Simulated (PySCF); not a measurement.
**C5H3F3O2: runs on many settings**

Aim: see how C5H3F3O2 (`O=C1CC=C(C(F)(F)F)O1`) answers to the choice of functional, basis, grid and SCF options.

Programs: PySCF 2.14.0, with density-fitted response routines of our own. Each step states its level of theory. These are calculated values for one molecule, in the gas phase or a continuum, unless marked as measured. Atoms count from 0, in the outputs and in this text.

## Step 1: The molecule as given

13 atoms, charge 0, multiplicity 1; geometry from: GFN2-xTB.

Bonds of the start (Å): O0–C1 1.19, C1–C2 1.52, C2–C3 1.49, C3–C4 1.33, C4–C5 1.50, C5–F6 1.34, C5–F7 1.34, C5–F8 1.34, C4–O9 1.37, O9–C1 1.37, C2–H10 1.09, C2–H11 1.09, C3–H12 1.07.

## Step 2: NMR shieldings: PBE0/pcSseg-1

What the job is given:

```
{"job": {"kind": "nmr", "xc": "PBE0", "basis": "pcSseg-1", "pop": false, "scf": {"aux": "def2-universal-jfit", "max_cycle": 61}}, "charge": 0, "multiplicity": 1}
O     -2.437934    -1.358705    -1.030432
C     -1.548835    -0.714285    -0.576227
C     -1.601094     0.632240     0.130275
C     -0.166983     0.880004     0.443762
C      0.528813    -0.157683    -0.017353
C      2.006648    -0.412790     0.034832
F      2.635432     0.599131     0.649755
F      2.549897    -0.527755    -1.181039
F      2.310129    -1.526426     0.708900
O     -0.239327    -1.116469    -0.622502
H     -2.034206     1.390535    -0.524842
H     -2.232103     0.572696     1.019205
H      0.225173     1.739993     0.947938
```

Method: GIAO PBE0/pcSseg-1 NMR shielding, non-relativistic, gas phase.

Run with:

```
> OMP_NUM_THREADS=1 python probes_run.py task.json out
```

The driver reads the jobs from task.json and runs them one after another.

The program printed:

```text
final grid: 129384 points
cycle   1  E = -641.3137552628  dE =  2.151e+00  |g| = 1.243e+00  |ddm| = 3.527e+00
cycle   2  E = -640.7033806823  dE =  6.104e-01  |g| = 2.241e+00  |ddm| = 2.254e+00
cycle   3  E = -641.5672131623  dE = -8.638e-01  |g| = 3.456e-01  |ddm| = 1.703e+00
cycle   4  E = -641.5879558316  dE = -2.074e-02  |g| = 1.130e-01  |ddm| = 2.929e-01
cycle   5  E = -641.5899004698  dE = -1.945e-03  |g| = 2.962e-02  |ddm| = 7.292e-02
cycle   6  E = -641.5900726970  dE = -1.722e-04  |g| = 9.115e-03  |ddm| = 2.574e-02
cycle   7  E = -641.5900861948  dE = -1.350e-05  |g| = 3.896e-03  |ddm| = 8.712e-03
cycle   8  E = -641.5900892130  dE = -3.018e-06  |g| = 7.310e-04  |ddm| = 3.135e-03
cycle   9  E = -641.5900893153  dE = -1.023e-07  |g| = 2.870e-04  |ddm| = 7.847e-04
cycle  10  E = -641.5900893319  dE = -1.664e-08  |g| = 6.348e-05  |ddm| = 2.519e-04
cycle  11  E = -641.5900893328  dE = -8.567e-10  |g| = 2.127e-05  |ddm| = 6.866e-05
converged SCF energy = -641.5900893328

GIAO shielding tensors (ppm)
atom      isotropic    diamagn.    paramagn.     s11        s22        s33       span
  0 O     -118.896     395.506    -514.402   -437.866   -228.815    309.994    747.860
  1 C       10.172     247.198    -237.026    -94.712     45.376     79.852    174.564
  2 C      150.105     254.802    -104.697    142.145    143.258    164.914     22.769
  3 C       70.518     254.274    -183.756    -24.550     79.669    156.434    180.985
  4 C       33.008     258.299    -225.291    -69.747     76.946     91.826    161.574
  5 C       59.615     237.713    -178.098     48.267     62.975     67.604     19.336
  6 F      262.204     472.406    -210.202    182.478    248.661    355.474    172.997
  7 F      252.440     470.386    -217.946    170.612    249.841    336.866    166.253
  8 F      252.375     470.394    -218.019    170.524    249.779    336.822    166.299
  9 O       61.935     402.300    -340.365   -115.586    115.023    186.368    301.955
 10 H       28.388      28.379       0.009     24.634     26.435     34.095      9.462
 11 H       28.386      28.377       0.008     24.633     26.431     34.093      9.460
 12 H       25.564      32.463      -6.899     23.279     25.135     28.278      4.999
```

Run time: 20 s. Hardware: 1 thread of Arm Neoverse V2, shared host; peak memory 0.67 GiB.

It converged, yet the result is unsound: the fitting basis def2-universal-jfit is not made for Coulomb and exchange fitting here.

## Step 3: Excited states and response: PBE0/6-31++G**

The job, as its differences from that of step 2:

```diff
@@ -1,2 +1,2 @@
-{"job": {"kind": "nmr", "xc": "PBE0", "basis": "pcSseg-1", "pop": false, "scf": {"aux": "def2-universal-jfit", "max_cycle": 61}}, "charge": 0, "multiplicity": 1}
+{"job": {"kind": "uv", "xc": "PBE0", "basis": "6-31++G**", "nstates": 12, "ntriplets": 5, "tda": false, "scf": {"conv": 1e-07}}, "charge": 0, "multiplicity": 1}
 O     -2.437934    -1.358705    -1.030432
```

With the program's defaults for keys left out, this is: TDDFT PBE0/6-31++G**, vertical, gas phase, core orbitals frozen in the response.

The program printed:

```text
final grid: 129384 points
cycle   1  E = -641.4144544052  dE =  2.172e+00  |g| = 1.165e+00  |ddm| = 7.543e+00
cycle   2  E = -640.8336221088  dE =  5.808e-01  |g| = 2.129e+00  |ddm| = 1.136e+01
cycle   3  E = -641.6524099549  dE = -8.188e-01  |g| = 3.300e-01  |ddm| = 1.003e+01
cycle   4  E = -641.6725509603  dE = -2.014e-02  |g| = 1.015e-01  |ddm| = 1.126e+00
cycle   5  E = -641.6742252587  dE = -1.674e-03  |g| = 2.889e-02  |ddm| = 3.052e-01
cycle   6  E = -641.6743975206  dE = -1.723e-04  |g| = 8.013e-03  |ddm| = 8.900e-02
cycle   7  E = -641.6744082866  dE = -1.077e-05  |g| = 3.709e-03  |ddm| = 2.733e-02
cycle   8  E = -641.6744111805  dE = -2.894e-06  |g| = 6.453e-04  |ddm| = 7.118e-03
cycle   9  E = -641.6744112633  dE = -8.275e-08  |g| = 2.548e-04  |ddm| = 3.618e-03
converged SCF energy = -641.6744112633

Static polarisability (au): isotropic 61.884, principal 44.564 66.331 74.757

Singlet excitations
state   eV       nm        f      main configurations
  1   5.5368    223.9   0.00062   H-1->L 0.80, H-1->L+2 0.18
  2   5.8233    212.9   0.10319   H->L 0.91
  3   6.6164    187.4   0.00562   H->L+1 0.98
  4   6.8620    180.7   0.00001   H-1->L+2 0.76, H-1->L 0.20
  5   6.9576    178.2   0.07578   H->L+2 0.86
  6   7.4590    166.2   0.02754   H-1->L+1 0.92
  7   7.4783    165.8   0.00423   H->L+3 0.95
  8   7.7334    160.3   0.03512   H->L+4 0.97
  9   7.8547    157.8   0.01756   H->L+5 0.93
 10   8.3476    148.5   0.00975   H-1->L+3 0.86
 11   8.3993    147.6   0.00246   H->L+7 0.58, H->L+8 0.23, H->L+10 0.12
 12   8.4520    146.7   0.00001   H-1->L+4 0.94

Triplet excitations (Tamm-Dancoff, eV): 3.8726 5.0673 5.4622 6.5170 6.6981
```

Run time: 45 s. Hardware: 1 thread of Arm Neoverse V2, shared host; peak memory 0.9 GiB.

Frontier orbitals and where they lie:

```
orbital      eV                         atoms
 HOMO−3  -11.68     C2 18 %, F7 14 %, F8 14 %
 HOMO−2  -11.06     O0 48 %, C1 15 %, C4 14 %
 HOMO−1   -8.77      O0 67 %, C2 11 %, O9 8 %
   HOMO   -8.03     C3 35 %, C4 23 %, O9 20 %
   LUMO   -1.36     C3 27 %, C4 22 %, C1 16 %
 LUMO+1   -0.31  H10 24 %, H11 24 %, H12 21 %
 LUMO+2   -0.21     C1 31 %, C3 16 %, O0 15 %
```

With each of the 12 states as a Gaussian band of 0.4 eV half-width at 1/e, the curve within the window shown has maxima at 213 nm (ε 4,200), 177 nm (ε 3,500), 164 nm (ε 3,100) L/(mol cm). Beyond the last state computed it falls off for lack of states. The curve at chosen wavelengths:

nm, ε (L/mol/cm) and a bar:
```
      142        195 #
      146        508 ###
      151       1080 ########
      155       1896 #############
      159       2770 ####################
      164       3133 ######################
      168       3071 ######################
      173       3317 ########################
      177       3526 #########################
      181       3212 #######################
      186       2177 ################
      190       1414 ##########
      194       1133 ########
      199       1624 ############
      203       2519 ##################
      207       3480 #########################
      212       4169 ##############################
      216       4058 #############################
      220       3444 #########################
      225       2364 #################
      229       1551 ###########
      234        803 ######
      238        433 ###
      242        217 #
      247         84 
      251         37
```

Leading natural transition orbitals of singlet state 2: the hole lies on C3 30 %; O9 25 %; C4 22 %; the particle on C1 28 %; O0 18 %; C3, C4 about 11 % each.

Leading natural transition orbitals of singlet state 1: the hole lies on O0 71 %; C2 9 %; O9 9 %; the particle on C1 37 %; O0 23 %; C3, C4 about 8 % each.

Further results of this job:

```csv
property,computed
dipole moment (D),4.08
polarisability (Å³),9.17
HOMO–LUMO gap (eV),6.67
−ε(HOMO) (eV),8.03
```

Orbitals, density, ELF and potential are computed afterwards from the orbital file.

Frontier orbitals at PBE0/6-31++G**, with the share of their density that lies nearest to each atom:

| orbital | energy (eV) | lies on |
| --- | --- | --- |
| HOMO | -8.03 | C3 31 %; C4 24 %; O9 20 % |
| LUMO | -1.36 | C3, C4 about 21 % each; C1 15 %; O0 10 % |

ELF in a plane through or near 9 of the atoms.

Ten even steps from ' ' (0.00) to '@' (1.00):
```
                                                        
                                                        
                                                        
                        ++##**==                        
                      ==@@@@@@@@::                      
          ..--====..  ==@@@@@@@@--                      
        --++##%%##==  ::@@@@@@%%==::::::....            
      ::**%%**==%%++    ++**::::##**==++==::            
      ..++########--::--%%##::::@@--==++**--..          
          ..==**::++%%++::****==**::==--==::            
            ::::%%++@@++++::--  --@@@@**..              
            ..--::++##++++%%**++++==++++..              
                ..    ..##====**##::::######**++..      
                      --%%%%**##==++##--**@@%%**::      
                      --##%%%%++  ==##==++%%##++..      
                        ----::    ++##%%%%##--..        
                                  --++**++--..          
                                    ..::..              
                                                        
                                                        
```
The map spans 10.3 Å across and 9.2 Å up, centred on the molecule. Atoms in the plane (x, y in Å): O0 (2.3, -1.9), C1 (1.5, -1.0), C2 (1.7, 0.5), C3 (0.3, 1.0), C4 (-0.5, -0.1), C5 (-2.0, -0.2), F6 (-2.6, 1.1), O9 (0.1, -1.3), H12 (0.0, 2.0).

On the surface of density 0.002 e/bohr³ the electrostatic potential runs from -1.45 V near O0 to 1.72 V near H12.

## Step 4: Spin-spin couplings: PBE/6-31++G**

The job, as its differences from that of step 3:

```diff
@@ -1,2 +1,2 @@
-{"job": {"kind": "uv", "xc": "PBE0", "basis": "6-31++G**", "nstates": 12, "ntriplets": 5, "tda": false, "scf": {"conv": 1e-07}}, "charge": 0, "multiplicity": 1}
+{"job": {"kind": "j", "xc": "PBE", "basis": "6-31++G**", "scf": {"aux": "def2-universal-jfit", "max_cycle": 90}}, "charge": 0, "multiplicity": 1}
 O     -2.437934    -1.358705    -1.030432
```

Level: PBE/6-31++G** indirect spin-spin coupling, non-relativistic, gas phase.

The program printed:

```text
final grid: 129384 points
cycle   1  E = -641.3936973489  dE =  1.942e+00  |g| = 1.204e+00  |ddm| = 8.292e+00
cycle   2  E = -639.9539839607  dE =  1.440e+00  |g| = 2.932e+00  |ddm| = 1.762e+01
cycle   3  E = -641.5793867619  dE = -1.625e+00  |g| = 6.436e-01  |ddm| = 1.757e+01
cycle   4  E = -641.6622136474  dE = -8.283e-02  |g| = 1.808e-01  |ddm| = 1.818e+00
cycle   5  E = -641.6662046039  dE = -3.991e-03  |g| = 9.789e-02  |ddm| = 4.183e-01
cycle   6  E = -641.6681216026  dE = -1.917e-03  |g| = 3.019e-02  |ddm| = 2.903e-01
cycle   7  E = -641.6683020571  dE = -1.805e-04  |g| = 1.374e-02  |ddm| = 7.832e-02
cycle   8  E = -641.6683472950  dE = -4.524e-05  |g| = 2.732e-03  |ddm| = 2.147e-02
cycle   9  E = -641.6683488378  dE = -1.543e-06  |g| = 9.331e-04  |ddm| = 6.724e-03
cycle  10  E = -641.6683490030  dE = -1.652e-07  |g| = 3.359e-04  |ddm| = 4.024e-03
cycle  11  E = -641.6683490189  dE = -1.595e-08  |g| = 1.472e-04  |ddm| = 1.110e-03
cycle  12  E = -641.6683490234  dE = -4.485e-09  |g| = 3.010e-05  |ddm| = 8.907e-04
cycle  13  E = -641.6683490235  dE = -7.185e-11  |g| = 2.452e-05  |ddm| = 9.336e-05
converged SCF energy = -641.6683490235

Indirect spin-spin couplings (Hz)
  i      j    bonds     total        FC       PSO       DSO        SD
  0 O    6 F    5      0.154    -0.036     0.093     0.149    -0.053
  0 O   10 H    3     -1.709    -1.965     0.155     0.101         -
  0 O   11 H    3     -1.708    -1.964     0.156     0.101         -
  1 C    6 F    4      1.106     1.111     0.087    -0.217     0.124
  1 C    7 F    4      0.422     0.524     0.069    -0.148    -0.023
  1 C    8 F    4      0.429     0.531     0.069    -0.148    -0.023
  1 C   10 H    2     -3.018    -3.085    -0.115     0.183         -
  1 C   11 H    2     -3.007    -3.075    -0.115     0.182         -
  1 C   12 H    3      7.923     8.038     0.243    -0.357         -
  2 C    6 F    4      0.151     0.411    -0.092    -0.170     0.002
  2 C    7 F    4     -0.153    -0.033     0.114    -0.208    -0.026
  2 C    8 F    4     -0.156    -0.037     0.114    -0.208    -0.026
  2 C   10 H    1    154.843   153.215     0.643     0.984         -
  2 C   11 H    1    154.911   153.285     0.642     0.984         -
  2 C   12 H    2      3.436     3.622     0.082    -0.268         -
  3 C    6 F    3      0.005     0.001    -0.963     0.182     0.786
  3 C    7 F    3      5.744     6.175     1.749    -0.197    -1.983
  3 C    8 F    3      5.742     6.176     1.750    -0.197    -1.986
  3 C   10 H    2     -5.571    -5.557     0.041    -0.055         -
  3 C   11 H    2     -5.550    -5.536     0.042    -0.056         -
  3 C   12 H    1    183.979   183.079    -0.154     1.055         -
  4 C    6 F    2     48.594    49.977    -1.274     0.292    -0.400
  4 C    7 F    2     30.061    29.291    -1.231     0.269     1.731
  4 C    8 F    2     30.118    29.352    -1.229     0.269     1.726
  4 C   10 H    3      7.481     7.667     0.050    -0.236         -
  4 C   11 H    3      7.479     7.665     0.051    -0.237         -
  4 C   12 H    2      4.107     5.566    -1.274    -0.184         -
  5 C    6 F    1   -274.540  -252.855   -29.010     1.577     5.748
  5 C    7 F    1   -284.994  -261.250   -30.557     1.577     5.237
  5 C    8 F    1   -284.812  -261.081   -30.547     1.577     5.239
  5 C   10 H    4     -1.312    -1.281     0.136    -0.167         -
  5 C   11 H    4     -1.310    -1.279     0.137    -0.168         -
  5 C   12 H    3      1.252     1.149    -0.061     0.164         -
  6 F    7 F    2     80.508    65.915   -25.900    -0.073    40.567
  6 F    8 F    2     81.014    66.431   -25.950    -0.072    40.606
  6 F    9 O    3     -0.830    -0.783     0.461     0.153    -0.661
  6 F   10 H    5     -0.377    -0.095     0.448    -0.688    -0.042
  6 F   11 H    5     -0.377    -0.095     0.449    -0.690    -0.042
  6 F   12 H    4      2.052     2.003    -1.167     1.285    -0.069
  7 F    8 F    2     78.688    70.971   -33.301    -0.076    41.094
  7 F    9 O    3      2.304     1.679     0.742    -0.091    -0.025
  7 F   10 H    5      6.225     6.560     0.352    -0.633    -0.053
  7 F   11 H    5      1.985     2.240     0.750    -1.131     0.126
  7 F   12 H    4     -3.032    -2.269     0.981    -0.897    -0.847
  8 F    9 O    3      2.299     1.675     0.741    -0.091    -0.026
  8 F   10 H    5      1.995     2.250     0.751    -1.131     0.126
  8 F   11 H    5      6.234     6.568     0.352    -0.634    -0.053
  8 F   12 H    4     -3.035    -2.272     0.982    -0.897    -0.848
  9 O   10 H    3      0.441     0.187     0.073     0.181         -
  9 O   11 H    3      0.439     0.185     0.073     0.181         -
  9 O   12 H    3      0.760     0.288     0.188     0.285         -
 10 H   11 H    2    -24.538   -24.327     1.760    -1.971         -
 10 H   12 H    3      2.471     2.684     0.604    -0.817         -
 11 H   12 H    3      2.458     2.673     0.607    -0.822         -
```

Wall time 33 s (1 thread of Arm Neoverse V2, shared host).

The cap on cycles was not reached: the SCF converged in 13 cycles.

The basis is not made for couplings: without tight functions at the nuclei these values are rough.

Beyond four bonds or across contacts, the largest of 1 Hz or more: F8–H11 6.2 Hz, F7–H10 6.2 Hz, F8–H10 2.0 Hz, F7–H11 2.0 Hz.

A choice of the couplings up to four bonds, sorted by the number of bonds, with means over like pairs; isotopes 13C, 19F, 1H, 17O:

```csv
pair,bonds,J (Hz),Fermi contact (Hz),dihedral (°)
C5–F6,1,-281.4,-258.4,–
C3–H12,1,184.0,183.1,–
C2–H10,1,154.9,153.2,–
F6–F7,2,80.1,67.8,–
C4–F6,2,36.3,36.2,–
H10–H11,2,-24.5,-24.3,–
C3–H10,2,-5.6,-5.5,–
C4–H12,2,4.1,5.6,–
C2–H12,2,3.4,3.6,–
C1–H10,2,-3.0,-3.1,–
C1–H12,3,7.9,8.0,180
C4–H10,3,7.5,7.7,-119
C3–F6,3,3.8,4.1,–
H10–H12,3,2.5,2.7,61
O0–H10,3,-1.7,-2.0,-59
F6–O9,3,1.3,0.9,–
C5–H12,3,1.3,1.1,0
F6–H12,4,-1.3,-0.8,–
C5–H10,4,-1.3,-1.3,–
```

Means hide unlike values in this fixed geometry: C4–F6 from 30.1 to 48.6 Hz; C3–F6 from 0.0 to 5.7 Hz; F6–H12 from -3.0 to 2.1 Hz. They hold only if the pairs exchange fast.

The spin-dipole term was solved for some atoms only; pairs without it lack that part.

The response was solved for the nuclei of F, H alone, so couplings that need other nuclei can be missing.

Quadrupole couplings from the field gradients of the same density:

```csv
atom,isotope,eQq/h (MHz),η
O0,17O,8.551,0.10
O9,17O,-8.405,0.34
```

## Step 5: Spin-spin couplings: KT2/def2-SVPD in cyclohexane

The job, as its differences from that of step 4:

```diff
@@ -1,2 +1,2 @@
-{"job": {"kind": "j", "xc": "PBE", "basis": "6-31++G**", "scf": {"aux": "def2-universal-jfit", "max_cycle": 90}}, "charge": 0, "multiplicity": 1}
+{"job": {"kind": "j", "xc": "KT2", "basis": "def2-SVPD", "solvent": "cyclohexane", "scf": {"conv": 1e-07}}, "charge": 0, "multiplicity": 1}
 O     -2.437934    -1.358705    -1.030432
```

Level: KT2/def2-SVPD indirect spin-spin coupling, non-relativistic, IEF-PCM cyclohexane.

The program printed:

```text
final grid: 129384 points
cycle   1  E = -650.9393731089  dE =  1.955e+00  |g| = 1.352e+00  |ddm| = 6.504e+00
cycle   2  E = -649.5210412641  dE =  1.418e+00  |g| = 2.992e+00  |ddm| = 5.532e+00
cycle   3  E = -651.2013441661  dE = -1.680e+00  |g| = 5.817e-01  |ddm| = 4.592e+00
cycle   4  E = -651.2676188840  dE = -6.627e-02  |g| = 1.967e-01  |ddm| = 7.944e-01
cycle   5  E = -651.2734264005  dE = -5.808e-03  |g| = 8.241e-02  |ddm| = 3.250e-01
cycle   6  E = -651.2748435772  dE = -1.417e-03  |g| = 2.528e-02  |ddm| = 1.552e-01
cycle   7  E = -651.2749647152  dE = -1.211e-04  |g| = 1.147e-02  |ddm| = 5.190e-02
cycle   8  E = -651.2749962434  dE = -3.153e-05  |g| = 2.365e-03  |ddm| = 1.812e-02
cycle   9  E = -651.2749974498  dE = -1.206e-06  |g| = 7.195e-04  |ddm| = 3.879e-03
cycle  10  E = -651.2749975478  dE = -9.802e-08  |g| = 2.720e-04  |ddm| = 1.562e-03
converged SCF energy = -651.2749975478

Indirect spin-spin couplings (Hz)
  i      j    bonds     total        FC       PSO       DSO        SD
  0 O    6 F    5     -0.423    -0.506     0.020     0.150    -0.086
  0 O    7 F    5      0.492     0.456    -0.029     0.102    -0.036
  0 O    8 F    5      0.493     0.457    -0.030     0.102    -0.036
  0 O   10 H    3     -5.066    -5.308     0.139     0.103         -
  0 O   11 H    3     -5.059    -5.301     0.140     0.102         -
  0 O   12 H    4     -0.211    -0.324    -0.134     0.247         -
  1 C    6 F    4      2.938     2.921     0.097    -0.219     0.140
  1 C    7 F    4      0.753     0.866     0.062    -0.150    -0.025
  1 C    8 F    4      0.763     0.876     0.062    -0.150    -0.025
  1 C   10 H    2     -8.968    -8.987    -0.158     0.177         -
  1 C   11 H    2     -8.946    -8.965    -0.158     0.177         -
  1 C   12 H    3     12.798    12.917     0.240    -0.359         -
  2 C    7 F    4     -0.777    -0.660     0.120    -0.209    -0.028
  2 C    8 F    4     -0.798    -0.680     0.120    -0.209    -0.028
  2 C   10 H    1    178.414   176.856     0.570     0.987         -
  2 C   11 H    1    178.585   177.029     0.569     0.987         -
  2 C   12 H    2      4.183     4.387     0.064    -0.267         -
  3 C    6 F    3      0.207     0.084    -1.008     0.180     0.952
  3 C    7 F    3     14.934    15.533     1.834    -0.199    -2.234
  3 C    8 F    3     14.953    15.557     1.834    -0.199    -2.239
  3 C   10 H    2    -12.520   -12.491     0.027    -0.057         -
  3 C   11 H    2    -12.484   -12.454     0.028    -0.058         -
  3 C   12 H    1    236.334   235.528    -0.245     1.051         -
  4 C    6 F    2    102.401   104.150    -1.491     0.284    -0.542
  4 C    7 F    2     59.841    59.045    -1.420     0.262     1.954
  4 C    8 F    2     59.840    59.046    -1.418     0.262     1.950
  4 C   10 H    3     11.911    12.090     0.056    -0.235         -
  4 C   11 H    3     11.905    12.084     0.057    -0.236         -
  4 C   12 H    2      1.320     2.746    -1.241    -0.186         -
  5 C    6 F    1   -408.626  -388.403   -27.946     1.558     6.165
  5 C    7 F    1   -416.457  -394.200   -29.367     1.557     5.552
  5 C    8 F    1   -416.198  -393.955   -29.358     1.558     5.557
  5 C   10 H    4     -2.584    -2.547     0.132    -0.168         -
  5 C   11 H    4     -2.581    -2.544     0.132    -0.168         -
  5 C   12 H    3      3.446     3.370    -0.086     0.162         -
  6 F    7 F    2    290.220   270.603   -27.946    -0.120    47.682
  6 F    8 F    2    290.948   271.381   -28.010    -0.119    47.697
  6 F    9 O    3     -5.529    -5.733     0.737     0.155    -0.688
  6 F   10 H    5     -0.530    -0.237     0.452    -0.691    -0.054
  6 F   11 H    5     -0.530    -0.238     0.453    -0.692    -0.054
  6 F   12 H    4      1.233     1.360    -1.361     1.278    -0.043
  7 F    8 F    2    299.863   289.288   -36.986    -0.123    47.683
  7 F    9 O    3      5.311     4.816     0.652    -0.090    -0.067
  7 F   10 H    5     11.160    11.495     0.362    -0.637    -0.060
  7 F   11 H    5      3.783     3.994     0.784    -1.135     0.140
  7 F   12 H    4     -5.501    -4.655     1.041    -0.907    -0.980
  8 F    9 O    3      5.312     4.816     0.651    -0.090    -0.066
  8 F   10 H    5      3.812     4.022     0.784    -1.135     0.140
  8 F   11 H    5     11.185    11.520     0.363    -0.638    -0.060
  8 F   12 H    4     -5.516    -4.668     1.041    -0.906    -0.983
  9 O   10 H    3      1.100     0.839     0.078     0.183         -
  9 O   11 H    3      1.096     0.835     0.078     0.183         -
  9 O   12 H    3      0.255    -0.222     0.192     0.285         -
 10 H   11 H    2    -24.678   -24.406     1.703    -1.974         -
 10 H   12 H    3      2.840     3.037     0.620    -0.817         -
 11 H   12 H    3      2.830     3.028     0.623    -0.822         -
```

It took 29 s on 1 thread of Arm Neoverse V2, shared host; peak memory 0.89 GiB.

The basis is not made for couplings: without tight functions at the nuclei these values are rough.

This run: J(C5,F6) -413.8 Hz, J(F6,F7) 293.7 Hz, J(C3,H12) 236.3 Hz (means over like pairs).

(Continued in part 2 of 2.)
